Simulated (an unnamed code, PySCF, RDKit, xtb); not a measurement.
**Which structure has the formula C3H11NSn?**

Only the formula C3H11NSn is given. Aim: find the structure of lowest free energy at 298.15 K, then its properties.

The funnel: GFN2-xTB relaxations, single points with a density functional, relaxations at B3LYP-D3(BJ)/def2-SVP, harmonic vibrations, and a last energy at a higher level. All values are calculated.

6 further runs of the same task are left out: 6 set aside as unsound or not needed.

**1. Candidates**

All bonding patterns within simple valence rules are listed by program: one Lewis structure each, at most two rings and one unusual centre or charged pair. O–O, O–halogen and N–halogen bonds and N–N–N chains are not drawn. That gives 67 candidates.

c015 CC(C)[NH][SnH3]; c051 CN[CH2][SnH2][CH3]; c091 [CH2-][NH2+][SnH2][CH2]C; c098 C[NH+](C)[CH-][SnH3]; c100 CN(C)[CH2][SnH3]; c107 C[CH-][NH2+][CH2][SnH3]; c124 [NH3+][CH-]C[CH2][SnH3]; c129 C[CH](C)[SnH-][NH3+]; c159 CC[CH-][NH2+][SnH3]; c175 [CH2-][NH2+][CH2][SnH2][CH3]; c186 C[C](C)(N)[SnH3]; c197 C[NH2+][C-](C)[SnH3]; c201 [CH2-][NH2+][C@H](C)[SnH3]; c220 CC[C-]([NH3+])[SnH3]; c236 CCC[NH][SnH3]; c279 [CH2-][NH2+][SnH]([CH3])[CH3]; c282 C[N+](C)(C)[SnH2-]; c313 C[CH2][SnH2][NH]C; c319 [CH3][SnH]([CH3])[CH2]N; c329 C[CH2][SnH-][NH2+]C; c331 C[CH](C)[SnH2][NH2]; c337 CCC[NH2+][SnH2-]; c351 [CH2-][N+](C)(C)[SnH3]; c371 NCC[CH2][SnH3]; c381 [CH2-][NH2+]C[CH2][SnH3]; c390 [CH3][SnH2][CH2][CH-][NH3+]; c405 [CH3][SnH2][N](C)C; c421 [CH3][SnH]([CH3])[CH-][NH3+]; c422 C[CH2][Sn@H]([CH3])[NH2]; c457 CC(C)[NH2+][SnH2-]; c476 C[CH-][NH2+][SnH2][CH3]; c486 C[NH2+][CH-][CH2][SnH3]; c501 C[NH2+][Sn-]([CH3])[CH3]; c532 C[NH2+][CH-][SnH2][CH3]; c543 C[C@H]([SnH3])CN; c557 C[C-]([NH3+])[CH2][SnH3]; c559 [CH3][SnH2][C-](C)[NH3+]; c563 [CH2-][N@H+](C)[SnH2][CH3]; c584 CC[N@H+](C)[SnH2-]; c597 [CH2]=[Sn-]([CH3])([CH3])[NH3+]; and 27 more.

Candidates are built by distance geometry, with a force field where one applies, in up to four conformers (letters a to d).

**2. Cheap relaxation of all starts**

All 129 starts are relaxed the same way. One of them, c597a (enumerated, embedded by distance geometry and UFF), in full:

Input file start.xyz:

```xyz
16
c597a
C     -2.724841     0.256223    -1.157483
C     -0.789855    -1.934657     0.422869
C     -1.070939     1.346146     1.579139
N      0.483778     0.658448    -1.385251
Sn    -1.070952     0.089185    -0.191498
H     -3.044388     1.202186    -1.552502
H     -3.323946    -0.606183    -1.331822
H     -1.591863    -2.273989     1.033729
H     -0.704560    -2.611604    -0.530987
H      0.168038    -2.058507     0.940509
H     -0.113689     1.240749     2.097118
H     -1.259372     2.382292     1.227766
H     -1.949786     1.050169     2.210188
H      0.523965     0.061665    -2.278406
H      0.400373     1.654112    -1.688656
H      1.405388     0.566898    -0.880274
```

Command:

```console
$ xtb start.xyz --gfn 2 --opt
```

Log (excerpt; [...] marks lines left out):

```text
* xtb version 6.7.1
[...]
          :  # basis functions                  37          :
[...]
          :  # electrons                        32          :
[...]
          :  Hamiltonian                  GFN2-xTB          :
[...]
          :  net charge                          0          :
          :  unpaired electrons                  0          :
[...]
   *** convergence criteria satisfied after 14 iterations ***
[...]
   *** GEOMETRY OPTIMIZATION CONVERGED AFTER 26 ITERATIONS ***
[...]
   *** convergence criteria satisfied after 3 iterations ***
[...]
         ::                     SUMMARY                     ::
         :::::::::::::::::::::::::::::::::::::::::::::::::::::
         :: total energy             -16.920295811163 Eh    ::
         :: gradient norm              0.000524050249 Eh/a0 ::
         :: HOMO-LUMO gap              2.465989063956 eV    ::
         ::.................................................::
         :: SCC energy               -17.131742763684 Eh    ::
         :: -> isotropic ES            0.018940719212 Eh    ::
         :: -> anisotropic ES          0.007580714200 Eh    ::
         :: -> anisotropic XC          0.012529871577 Eh    ::
         :: -> dispersion             -0.009159954248 Eh    ::
         :: repulsion energy           0.211446952521 Eh    ::
         :: add. restraining           0.000000000000 Eh    ::
         :: total charge              -0.000000000000 e     ::
         :::::::::::::::::::::::::::::::::::::::::::::::::::::
[...]
        16        2.0000           -0.3352836              -9.1235 (HOMO)
        17                         -0.2446601              -6.6575 (LUMO)
[...]
          | TOTAL ENERGY              -16.920295811163 Eh   |
          | GRADIENT NORM               0.000524050249 Eh/α |
          | HOMO-LUMO GAP               2.465989063956 eV   |
           -------------------------------------------------
[...]
```

**3. The minima found**

129 of the 129 relaxations converged; 5 ended on a minimum already found. 124 distinct structures remain, the lowest 22 here:

| label | start | SMILES after | spin | energy (kcal/mol) | note |
| --- | --- | --- | --- | --- | --- |
| c282a | drawn | [CH3][N]([CH3])([CH3])[SnH2] ‡ | singlet | 0.0 |  |
| c867a | drawn | [CH3][CH]([CH3])[NH2][SnH2] ‡ | singlet | 1.4 | bonds changed |
| c457b | drawn | [CH3][CH]([CH3])[NH2][SnH2] ‡ | singlet | 1.4 |  |
| c457a | drawn | [CH3][CH]([CH3])[NH2][SnH2] ‡ | singlet | 2.2 |  |
| c957b | drawn | [CH3][CH2][NH]([CH3])[SnH2] ‡ | singlet | 2.9 | bonds changed |
| c584a | drawn | [CH3][CH2][NH]([CH3])[SnH2] ‡ | singlet | 3.1 |  |
| c584b | drawn | [CH3][CH2][NH]([CH3])[SnH2] ‡ | singlet | 3.7 |  |
| c159a | drawn | [CH3][CH2][CH2][NH2][SnH2] ‡ | singlet | 4.7 | bonds changed |
| c337a | drawn | [CH3][CH2][CH2][NH2][SnH2] ‡ | singlet | 5.3 |  |
| c337b | drawn | [CH3][CH2][CH2][NH2][SnH2] ‡ | singlet | 5.4 |  |
| c351a | drawn | [CH3][N]([CH3])[CH3].[SnH2] ‡ | singlet | 11.2 | fell apart |
| c563b | drawn | [CH3][SnH][NH]([CH3])[CH3] ‡ | singlet | 14.9 | bonds changed |
| c957a | drawn | [CH3][CH2][NH][CH3].[SnH2] ‡ | singlet | 15.0 | loosely bound |
| c599a | drawn | [CH3][CH2][NH][CH3].[SnH2] ‡ | singlet | 15.3 | fell apart |
| c476a | drawn | [CH3][CH2][NH2][SnH][CH3] ‡ | singlet | 15.3 | bonds changed |
| c630b | drawn | [CH3][CH2][NH2][SnH][CH3] ‡ | singlet | 15.5 |  |
| c563a | drawn | [CH3][SnH][NH]([CH3])[CH3] ‡ | singlet | 15.6 | bonds changed |
| c999a | drawn | [CH3][SnH][NH]([CH3])[CH3] ‡ | singlet | 15.7 |  |
| c999b | drawn | [CH3][SnH][NH]([CH3])[CH3] ‡ | singlet | 15.9 |  |
| c630a | drawn | [CH3][CH2][NH2][SnH][CH3] ‡ | singlet | 16.1 |  |
| c905b | drawn | [CH3][CH2][CH2][SnH][NH3] ‡ | singlet | 19.7 |  |
| c905a | drawn | [CH3][CH2][CH2][SnH][NH3] ‡ | singlet | 19.7 |  |

‡ marks the bonded skeleton alone, with all bonds drawn single: no Lewis structure was assigned that passes a check against the bond lengths.

**4. Second filter: single points**

A choice of the minima (the low ones first, few conformers of a pattern, up to a cap) and the lowest that fell apart get a single point at r2SCAN-D4/def2-SVP on the tight-binding geometry, and one at HF/STO-3G for comparison. The lowest singlets are also tried as triplets at the same geometry (label ending in t). Within 25 kcal/mol but not screened, among others: c457a, c584b, c337b, c999a, c999b, c630a, c129a, c129b, c329a, c091b. The first, c282a:

Input file input.yaml:

```yaml
crystal:
  periodic: [false, false, false]
  atoms:
    - {symbol: C, position_ang: [-2.113017, 0.395557, -0.991301]}
    - {symbol: C, position_ang: [-0.835673, -1.236329, 0.168825]}
    - {symbol: C, position_ang: [-1.229841, 0.883350, 1.164820]}
    - {symbol: N, position_ang: [-0.995584, 0.185036, -0.087278]}
    - {symbol: Sn, position_ang: [1.000396, 1.125209, -1.118225]}
    - {symbol: H, position_ang: [-2.237155, 1.459099, -1.186238]}
    - {symbol: H, position_ang: [-3.046553, 0.006478, -0.569716]}
    - {symbol: H, position_ang: [-1.912657, -0.109417, -1.932689]}
    - {symbol: H, position_ang: [-1.734467, -1.659086, 0.631038]}
    - {symbol: H, position_ang: [0.014558, -1.386777, 0.826435]}
    - {symbol: H, position_ang: [-0.635863, -1.746729, -0.767975]}
    - {symbol: H, position_ang: [-0.375593, 0.739210, 1.821316]}
    - {symbol: H, position_ang: [-2.131085, 0.512937, 1.666005]}
    - {symbol: H, position_ang: [-1.349857, 1.948936, 0.978291]}
    - {symbol: H, position_ang: [1.012154, -0.305277, -2.190903]}
    - {symbol: H, position_ang: [1.951276, 0.180941, 0.064221]}
basis:
  gaussian:
    orbitals: def2-SVP
magnetization:
  spin_polarized: false
  initial_magnetization: 0
hamiltonian:
  xc: {name: r2SCAN}
  dispersion: d4
scf:
  lower_state_search: off
```

Command:

```console
$ dft run input.yaml --threads 2 --pin off --max-ram 4350MiB --events-out events.jsonl --progress --plain --runs-dir runs
```

Log (excerpt; [...] marks lines left out):

```text
Warning: RAYON_NUM_THREADS=2 ignored (pool sized by the plan → 2); use --threads N
Functional definition: r2SCAN
  name "r2SCAN"
[...]
1575 factors; their error is unknown
[...]
mean field -10606.81248447 eV, -389.7931692486 hartree, gradient 4.5e-6 eV, S^2 0.000000; 0 other end points of the search recorded, 0 dependent functions left out
reference -10606.81249628 eV, -389.7931696824 hartree; 29, 29 occupied and 108, 108 virtual orbitals, 1575 factors
Total energy: -10606.91521911 eV, -389.7969446769 hartree
Checks for a lower state left out: stability, starts, cluster_reference, orbital_swaps, neighbouring_geometries, increment
```

Wall time 3.6 s (2 threads of Arm Neoverse V1, shared host).

Relative energies in kcal/mol, each column from its lowest structure that stays in one piece:

| label | SMILES | spin | GFN2-xTB | HF/STO-3G | r2SCAN-D4/def2-SVP |
| --- | --- | --- | --- | --- | --- |
| c905a | [CH3][CH2][CH2][SnH][NH3] ‡ | singlet | 19.7 | 3.5 | 0.0 |
| c905b | [CH3][CH2][CH2][SnH][NH3] ‡ | singlet | 19.7 | 2.7 | 0.1 |
| c867a | [CH3][CH]([CH3])[NH2][SnH2] ‡ | singlet | 1.4 | 9.3 | 0.6 |
| c457b | [CH3][CH]([CH3])[NH2][SnH2] ‡ | singlet | 1.4 | 8.9 | 0.7 |
| c476a | [CH3][CH2][NH2][SnH][CH3] ‡ | singlet | 15.3 | 0.0 | 1.8 |
| c630b | [CH3][CH2][NH2][SnH][CH3] ‡ | singlet | 15.5 | 0.0 | 2.0 |
| c159a | [CH3][CH2][CH2][NH2][SnH2] ‡ | singlet | 4.7 | 11.0 | 3.5 |
| c337a | [CH3][CH2][CH2][NH2][SnH2] ‡ | singlet | 5.3 | 9.7 | 3.7 |
| c091a | [CH3][CH2][SnH][NH2][CH3] ‡ | singlet | 20.3 | 4.9 | 6.3 |
| c329b | [CH3][CH2][SnH][NH2][CH3] ‡ | singlet | 20.6 | 4.4 | 6.9 |
| c563b | [CH3][SnH][NH]([CH3])[CH3] ‡ | singlet | 14.9 | 4.1 | 8.1 |
| c957b | [CH3][CH2][NH]([CH3])[SnH2] ‡ | singlet | 2.9 | 13.2 | 8.7 |
| c584a | [CH3][CH2][NH]([CH3])[SnH2] ‡ | singlet | 3.1 | 12.7 | 8.8 |
| c563a | [CH3][SnH][NH]([CH3])[CH3] ‡ | singlet | 15.6 | 5.7 | 9.1 |
| c282a | [CH3][N]([CH3])([CH3])[SnH2] ‡ | singlet | 0.0 | 16.9 | 14.0 |
| c957a | [CH3][CH2][NH][CH3].[SnH2] ‡ | singlet | 15.0 | 47.4 | 29.9 |
| c351a | [CH3][N]([CH3])[CH3].[SnH2] ‡ | singlet | 11.2 | 50.6 | 35.2 |
| c905at | [CH3][CH2][CH2][SnH][NH3] ‡ | triplet | – | – | 64.3 |
| c867at | [CH3][CH]([CH3])[NH2][SnH2] ‡ | triplet | – | – | 70.0 |

‡ marks the bonded skeleton alone, with all bonds drawn single: no Lewis structure was assigned that passes a check against the bond lengths.

Measured from c905a, GFN2-xTB misplaces c957a by 35 kcal/mol against r2SCAN-D4/def2-SVP, so minima dropped on its energies alone could hide the lowest isomer.

**5. Third filter: density-functional geometries**

6 candidates are relaxed at B3LYP-D3(BJ)/def2-SVP (chosen among the lowest in one piece). The first, c905a:

Input file input.yaml:

```yaml
crystal:
  periodic: [false, false, false]
  atoms:
    - {symbol: C, position_ang: [-0.270590, 0.144490, 2.027431]}
    - {symbol: C, position_ang: [0.291798, 0.487028, 0.651504]}
    - {symbol: C, position_ang: [0.767368, -0.750566, -0.094361]}
    - {symbol: N, position_ang: [0.062362, 1.179023, -2.728789]}
    - {symbol: Sn, position_ang: [1.773758, -0.458188, -2.113912]}
    - {symbol: H, position_ang: [-1.116327, -0.534988, 1.934492]}
    - {symbol: H, position_ang: [0.489575, -0.340133, 2.636103]}
    - {symbol: H, position_ang: [-0.605627, 1.042039, 2.545217]}
    - {symbol: H, position_ang: [-0.489313, 0.993315, 0.076679]}
    - {symbol: H, position_ang: [1.123104, 1.183751, 0.766344]}
    - {symbol: H, position_ang: [1.488377, -1.274426, 0.540347]}
    - {symbol: H, position_ang: [-0.078003, -1.437868, -0.206417]}
    - {symbol: H, position_ang: [2.698399, 0.983424, -1.548412]}
    - {symbol: H, position_ang: [0.355313, 1.771068, -3.493624]}
    - {symbol: H, position_ang: [-0.035822, 1.755945, -1.903577]}
    - {symbol: H, position_ang: [-0.840410, 0.780065, -2.949995]}
basis:
  gaussian: {orbitals: def2-SVP}
hamiltonian: {xc: {name: B3LYP}, dispersion: d3bj}
scf: {lower_state_search: "off"}
relax: {f_tol: 0.003}
```

Command:

```console
$ dft run input.yaml --threads 2 --pin off --max-ram 4350MiB --events-out events.jsonl --progress --plain --runs-dir runs
```

Log (excerpt; [...] marks lines left out):

```text
Warning: RAYON_NUM_THREADS=2 ignored (pool sized by the plan → 2); use --threads N
[...]
Functional definition: B3LYP
  name "B3LYP"
[...]
1635 factors; integrals over basis functions are off by at most 3.6e-4 eV
[...]
mean field -10610.53899191 eV, -389.9301158710 hartree, gradient 6.8e-6 eV, S^2 0.000000; 0 other end points of the search recorded, 0 dependent functions left out
[...]
Atom 12 at     2.704282     0.883320    -1.552570 Å, force    -0.000040    -0.000139    -0.000040 eV/Å
Atom 13 at     0.456644     1.855409    -3.356863 Å, force     0.000307    -0.000587     0.000036 eV/Å
Atom 14 at    -0.078657     1.746353    -1.797066 Å, force    -0.000014    -0.000641     0.000008 eV/Å
Atom 15 at    -0.801188     0.852617    -2.984602 Å, force     0.000789     0.000228     0.000598 eV/Å
Dipole moment:    -0.669387     0.556476    -0.303135 e Å
Checks for a lower state left out: stability, starts, cluster_reference, orbital_swaps, neighbouring_geometries, increment
```

Wall time 86 s (2 threads of Arm Neoverse V1, shared host).

Energy change by step (eV): 0.0000, 0.0747, -0.0515, -0.0578, -0.0591, -0.0592, -0.0593, -0.0593, -0.0594, -0.0595, -0.0595, -0.0596, -0.0596, -0.0597, -0.0597, -0.0597, -0.0597, -0.0597, -0.0597, -0.0597.

After the run. Bond lengths: C1–C2 1.533 Å, C2–C3 1.528 Å, C3–Sn5 2.260 Å, N4–Sn5 2.443 Å, C1–H6 1.103 Å, C1–H7 1.103 Å, C1–H8 1.103 Å, C2–H9 1.109 Å, C2–H10 1.105 Å, C3–H11 1.107 Å, C3–H12 1.105 Å, Sn5–H13 1.805 Å, N4–H14 1.021 Å, N4–H15 1.022 Å, N4–H16 1.021 Å. Some angles: C1–C2–C3 114.1°, C2–C3–Sn5 118.3°, C3–Sn5–N4 88.8°, C1–C2–H9 107.7°, C1–C2–H10 109.2°, C3–C2–H9 110.0°, C3–C2–H10 109.6°, C2–C1–H6 111.1°, C2–C1–H7 110.7°, C2–C1–H8 112.0°.

(Continued in part 2 of 3.)
